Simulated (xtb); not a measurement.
# GFN1-xTB run of CH10BPSi (SMILES [SiH3]C[BH2-][PH3+])

Aim: the vertical singlet–triplet gap of CH10BPSi at GFN1-xTB, from 2 runs. 

The calculation is run with xtb 6.7.1.

17 further runs of the same task are left out: 17 set aside as unsound or not needed.

## (1) The molecule

CH10BPSi: 14 atoms, total charge 0, spin state singlet. As SMILES, `[SiH3]C[BH2-][PH3+]`. Geometry: relaxed at GFN2-xTB. This is one conformer, not always the lowest.

Bond lengths: Si1–C2 1.894 Å, C2–B3 1.632 Å, B3–P4 1.933 Å, Si1–H5 1.465 Å, Si1–H6 1.471 Å, Si1–H7 1.465 Å, C2–H8 1.096 Å, C2–H9 1.096 Å, B3–H10 1.192 Å, B3–H11 1.192 Å, P4–H12 1.384 Å, P4–H13 1.384 Å, P4–H14 1.393 Å. Some angles: Si1–C2–B3 113.4°, C2–B3–P4 100.4°, Si1–C2–H8 107.7°, Si1–C2–H9 107.7°, B3–C2–H8 110.9°, B3–C2–H9 110.9°, C2–Si1–H5 110.7°, C2–Si1–H6 108.9°, C2–Si1–H7 110.7°, C2–B3–H10 115.0°.

## (2) Energy and gradient at GFN1-xTB

xtb.inp reads:

```
$chrg 0
$spin 0
$end
```

start.xyz reads:

```xyz
14
start
Si    -0.950880     2.100220    -0.401200
C     -0.349860     0.470600     0.353590
B      0.451990    -0.478130    -0.704680
P      0.883280    -1.981590     0.431470
H     -1.883450     1.848480    -1.502960
H     -1.652530     2.874770     0.634580
H      0.180740     2.894330    -0.886770
H     -1.223700    -0.049750     0.761850
H      0.281400     0.716270     1.215050
H     -0.213060    -0.919080    -1.589540
H      1.497610    -0.044650    -1.077130
H     -0.184620    -2.598210     1.059140
H      1.585410    -1.685270     1.586420
H      1.577680    -3.147990     0.120190
```

On the command line:

```sh
xtb start.xyz --json -I xtb.inp --gfn 1 --grad --parallel 1 | tee run.log
```

The program printed:

```text
* xtb version 6.7.1
[...]
          :  # basis functions                  48          :
[...]
          :  # electrons                        26          :
[...]
          :  Hamiltonian                  GFN1-xTB          :
[...]
          :  net charge                          0          :
          :  unpaired electrons                  0          :
[...]
   *** convergence criteria satisfied after 12 iterations ***
[...]
         ::                     SUMMARY                     ::
         :::::::::::::::::::::::::::::::::::::::::::::::::::::
         :: total energy             -13.376102371466 Eh    ::
         :: gradient norm              0.031650933317 Eh/a0 ::
         :: HOMO-LUMO gap              5.650702662213 eV    ::
         ::.................................................::
         :: SCC energy               -13.512549789043 Eh    ::
         :: -> electrostatic           0.011989688726 Eh    ::
         :: repulsion energy           0.141648797081 Eh    ::
         :: dispersion energy         -0.005201379504 Eh    ::
         :: halogen bond corr.         0.000000000000 Eh    ::
         :: add. restraining           0.000000000000 Eh    ::
         :: total charge               0.000000000000 e     ::
         :::::::::::::::::::::::::::::::::::::::::::::::::::::
[...]
        13        2.0000           -0.4178347             -11.3699 (HOMO)
        14                         -0.2101752              -5.7192 (LUMO)
[...]
     #   Z sym  total        # sym  WBO       # sym  WBO       # sym  WBO
 ---------------------------------------------------------------------------
     1  14 Si   4.124 --     2 C    1.075     7 H    0.939     5 H    0.939
                             6 H    0.937
     2   6 C    3.951 --     1 Si   1.075     8 H    0.918     9 H    0.918
                             3 B    0.880
     3   5 B    3.581 --    10 H    0.904    11 H    0.903     2 C    0.880
                             4 P    0.719
     4  15 P    3.756 --    13 H    0.935    12 H    0.934    14 H    0.915
                             3 B    0.719
     5   1 H    0.990 --     1 Si   0.939
     6   1 H    0.987 --     1 Si   0.937
     7   1 H    0.990 --     1 Si   0.939
     8   1 H    1.000 --     2 C    0.918
     9   1 H    1.000 --     2 C    0.918
[...]
          | TOTAL ENERGY              -13.376102371466 Eh   |
          | GRADIENT NORM               0.031650933317 Eh/α |
          | HOMO-LUMO GAP               5.650702662213 eV   |
           -------------------------------------------------
[...]
```

Standard error:

```text
normal termination of xtb
```

It took 0.052 s on 1 thread of Intel Xeon Platinum 8488C (Sapphire Rapids), shared host.

## (3) The triplet, same level

.CHRG reads:

```
0
```

.UHF reads:

```
2
```

input.xyz reads:

```xyz
14
CH10BPSi
Si    -0.95088000     2.10022000    -0.40120000
C     -0.34986000     0.47060000     0.35359000
B      0.45199000    -0.47813000    -0.70468000
P      0.88328000    -1.98159000     0.43147000
H     -1.88345000     1.84848000    -1.50296000
H     -1.65253000     2.87477000     0.63458000
H      0.18074000     2.89433000    -0.88677000
H     -1.22370000    -0.04975000     0.76185000
H      0.28140000     0.71627000     1.21505000
H     -0.21306000    -0.91908000    -1.58954000
H      1.49761000    -0.04465000    -1.07713000
H     -0.18462000    -2.59821000     1.05914000
H      1.58541000    -1.68527000     1.58642000
H      1.57768000    -3.14799000     0.12019000
```

On the command line:

```sh
xtb input.xyz --gfn 1 --grad --parallel 1 > xtb.out
```

The program printed:

```text
* xtb version 6.7.1
[...]
          :  # basis functions                  48          :
[...]
          :  # electrons                        26          :
[...]
          :  Hamiltonian                  GFN1-xTB          :
[...]
          :  net charge                          0          :
          :  unpaired electrons                  2          :
[...]
   *** convergence criteria satisfied after 15 iterations ***
[...]
         ::                     SUMMARY                     ::
         :::::::::::::::::::::::::::::::::::::::::::::::::::::
         :: total energy             -13.155445865810 Eh    ::
         :: gradient norm              0.075652270422 Eh/a0 ::
         :: HOMO-LUMO gap              0.479403868401 eV    ::
         ::.................................................::
         :: SCC energy               -13.291893283387 Eh    ::
         :: -> electrostatic           0.005543506247 Eh    ::
         :: repulsion energy           0.141648797081 Eh    ::
         :: dispersion energy         -0.005201379504 Eh    ::
         :: halogen bond corr.         0.000000000000 Eh    ::
         :: add. restraining           0.000000000000 Eh    ::
         :: total charge              -0.000000000000 e     ::
         :::::::::::::::::::::::::::::::::::::::::::::::::::::
[...]
        14        0.9999           -0.1980948              -5.3904 (HOMO)
        15        0.0001           -0.1804771              -4.9110 (LUMO)
[...]
     #   Z sym  total        # sym  WBO       # sym  WBO       # sym  WBO
 ---------------------------------------------------------------------------
     1  14 Si   4.129 --     7 H    0.926     5 H    0.926     6 H    0.908
                             2 C    0.754     4 P    0.280     3 B    0.107
     2   6 C    3.745 --     9 H    0.919     8 H    0.919     3 B    0.894
                             1 Si   0.754     4 P    0.158
     3   5 B    3.588 --    10 H    0.901    11 H    0.899     2 C    0.894
                             4 P    0.676     1 Si   0.107
     4  15 P    3.970 --    12 H    0.914    13 H    0.913    14 H    0.846
                             3 B    0.676     1 Si   0.280     2 C    0.158
     5   1 H    0.988 --     1 Si   0.926
     6   1 H    0.979 --     1 Si   0.908
     7   1 H    0.988 --     1 Si   0.926
     8   1 H    1.075 --     2 C    0.919
     9   1 H    1.075 --     2 C    0.919
[...]
          | TOTAL ENERGY              -13.155445865810 Eh   |
          | GRADIENT NORM               0.075652270422 Eh/α |
          | HOMO-LUMO GAP               0.479403868401 eV   |
           -------------------------------------------------
[...]
```

Standard error:

```text
normal termination of xtb
```

It took 0.047 s on 1 thread of Intel Xeon Platinum 8488C (Sapphire Rapids), shared host.

## (4) Results

At GFN1-xTB:

```
                                        quantity          value
                           singlet: total energy   -13.37610 Eh
                          singlet: dipole moment         5.10 D
                            singlet: HOMO energy      -11.37 eV
                            singlet: LUMO energy       -5.72 eV
                          singlet: HOMO–LUMO gap        5.65 eV
                      singlet: dispersion energy  -13.66 kJ/mol
               singlet: largest force on an atom     1.223 eV/Å
                           triplet: total energy   -13.15545 Eh
                          triplet: dipole moment         5.01 D
            triplet: HOMO energy (partly filled)       -5.39 eV
                            triplet: LUMO energy       -4.91 eV
                      triplet: dispersion energy  -13.66 kJ/mol
               triplet: largest force on an atom     2.409 eV/Å
vertical energy of the triplet above the singlet       6.004 eV
```

The method runs without spin polarisation, so open shells lack the exchange term that lowers high spin: such gaps come out too high and can have the wrong sign. The largest force (singlet) is 1.22 eV/Å: the shape isn't a stationary point for this species at this level. At this shape the triplet lies 6.00 eV (138 kcal/mol) above the singlet. Mulliken charges (singlet) run from -0.21 on C2 to +0.22 on Si1. Mulliken charges (triplet) run from -0.08 on H10 to +0.16 on Si1.
